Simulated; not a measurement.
# SnH2IF (SMILES [F][SnH2][I]) at B2PLYP/def2-SVP (core potential)

What is the vertical ionisation energy of SnH2IF at B2PLYP/def2-SVP (core potential)? 

The calculation is run with an electronic-structure code.

72 further runs of the same task are left out: 3 that didn't finish, 69 set aside as unsound or not needed. Runs told in other sessions of the task aren't counted.

**1. The molecule**

SnH2IF has 5 atoms, charge 0, and is taken as a singlet. As SMILES, `[F][SnH2][I]`. Geometry: relaxed at PBE0-D4/def2-TZVP.

Bond lengths: F1–Sn2 1.918 Å, Sn2–I3 2.658 Å, Sn2–H4 1.697 Å, Sn2–H5 1.697 Å. Angles: F1–Sn2–I3 105.7°, F1–Sn2–H4 105.3°, F1–Sn2–H5 105.3°, I3–Sn2–H4 110.5°, I3–Sn2–H5 110.5°, H4–Sn2–H5 118.5°.

**2. The energy at B2PLYP/def2-SVP (core potential)**

Contents of input.yaml:

```yaml
crystal:
  periodic: [false, false, false]
  atoms:
    - {symbol: F, position_ang: [-0.963700, 0.032500, 1.587200]}
    - {symbol: Sn, position_ang: [-0.104500, 0.137500, -0.123900]}
    - {symbol: I, position_ang: [1.905600, -1.598700, -0.028800]}
    - {symbol: H, position_ang: [-1.274300, -0.369700, -1.244300]}
    - {symbol: H, position_ang: [0.486900, 1.724800, -0.231400]}
basis:
  gaussian: {orbitals: def2-SVP}
correlation: {frozen_orbitals: {F: 1, H: 0, I: 4, Sn: 4}}
output: {orbitals: {seedname: orbitals}}
hamiltonian: {xc: {name: B2PLYP}}
accuracy: high
```

The run is started by

```console
$ dft run input.yaml --threads 1 --pin off --max-ram 2610MiB --events-out events.jsonl --progress --plain --runs-dir runs
```

What it wrote:

```text
Warning: RAYON_NUM_THREADS=1 ignored (pool sized by the plan → 1); use --threads N
Functional definition: B2PLYP
  name "B2PLYP"
  parameter a = 0.53
  parameter c = 0.27
  exchange = (1 - a)*b88_x + a*exact_x
  correlation = (1 - c)*lyp_c + c*(mp2_os + mp2_ss)
1801 factors; integrals over basis functions are off by at most 4.6e-9 eV
mean field evaluation 1: about -16657.6805 eV, gradient 3.4e1 eV
mean field evaluation 2: about -16657.7816 eV, gradient 3.4e1 eV
mean field evaluation 4: about -16659.8659 eV, gradient 1.7e0 eV
mean field evaluation 8: about -16659.8838 eV, gradient 9.0e-2 eV
mean field evaluation 16: about -16659.8838 eV, gradient 8.2e-5 eV
mean field -16659.88380159 eV, -612.2394372338 hartree, gradient 7.4e-8 eV, S^2 0.000000; 0 other end points of the search recorded, 0 dependent functions left out
9 core orbitals not correlated: weight in the atoms' cores, before any rotation towards them, 1.000 or more for the frozen orbitals, at most 0.000 for the correlated occupied ones
reference -16659.88382515 eV, -612.2394380995 hartree; 20, 20 occupied and 47, 47 virtual orbitals, 1801 factors
second order -13.91379083 eV of doubles, -0.00000000 eV of singles
Total energy: -16663.64054868 eV, -612.3774951426 hartree
```

It took 12 s on 1 thread of Arm Neoverse V1, shared host; peak memory 0.27 GiB.

**3. The doublet cation**

Contents of input.yaml:

```yaml
basis:
  gaussian:
    orbitals: def2-SVP
crystal:
  periodic: [false, false, false]
  atoms:
    - {symbol: F, position_ang: [-0.963700, 0.032500, 1.587200]}
    - {symbol: Sn, position_ang: [-0.104500, 0.137500, -0.123900]}
    - {symbol: I, position_ang: [1.905600, -1.598700, -0.028800]}
    - {symbol: H, position_ang: [-1.274300, -0.369700, -1.244300]}
    - {symbol: H, position_ang: [0.486900, 1.724800, -0.231400]}
correlation:
  frozen_orbitals: {F: 1, H: 0, I: 4, Sn: 4}
magnetization:
  spin_polarized: true
  initial_magnetization: 1
total_charge: 1
hamiltonian:
  xc: {name: B2PLYP}
accuracy: high
output: {orbitals: {seedname: orbitals}}
```

The run is started by

```console
$ dft run input.yaml --threads 1 --pin off --max-ram 2610MiB --events-out events.jsonl --progress --plain --runs-dir runs
```

What it wrote (excerpt; [...] marks lines left out):

```text
Warning: RAYON_NUM_THREADS=1 ignored (pool sized by the plan → 1); use --threads N
Functional definition: B2PLYP
  name "B2PLYP"
[...]
1799 factors; integrals over basis functions are off by at most 4.6e-9 eV
[...]
mean field -16650.00492548 eV, -611.8763952327 hartree, gradient 6.3e-8 eV, S^2 0.754014; 6 other end points of the search recorded, 0 dependent functions left out
9 core orbitals not correlated: weight in the atoms' cores, before any rotation towards them, 1.000 or more for the frozen orbitals, at most 0.000 for the correlated occupied ones
reference -16650.00494929 eV, -611.8763961078 hartree; 20, 19 occupied and 47, 48 virtual orbitals, 1799 factors
second order -13.30934435 eV of doubles, -0.00000000 eV of singles
Total energy: -16653.59847227 eV, -612.0084556413 hartree
```

Run time: 46 s. Hardware: 1 thread of Arm Neoverse V1, shared host; peak memory 0.55 GiB.

**4. Summary of results**

Level: B2PLYP/def2-SVP (core potential), 9 core orbitals frozen.

```
                                                                quantity          value
                                            singlet SnH2IF: total energy  -612.37750 Eh
                       singlet SnH2IF: HOMO energy (SCF part's orbitals)       -8.76 eV
                       singlet SnH2IF: LUMO energy (SCF part's orbitals)       -0.31 eV
                     singlet SnH2IF: HOMO–LUMO gap (SCF part's orbitals)        8.45 eV
                                            doublet cation: total energy  -612.00846 Eh
doublet cation: HOMO energy (SCF part's orbitals) (highest over α and β)      -15.64 eV
 doublet cation: LUMO energy (SCF part's orbitals) (lowest over α and β)      -11.01 eV
                                                    doublet cation: ⟨S²⟩          0.754
                      vertical ionisation energy (to the doublet cation)      10.042 eV
```

In words: Removing an electron at fixed nuclei costs 10.04 eV (969 kJ/mol). The negative HOMO energy of the first species, 8.76 eV, lies 1.28 eV below that difference.
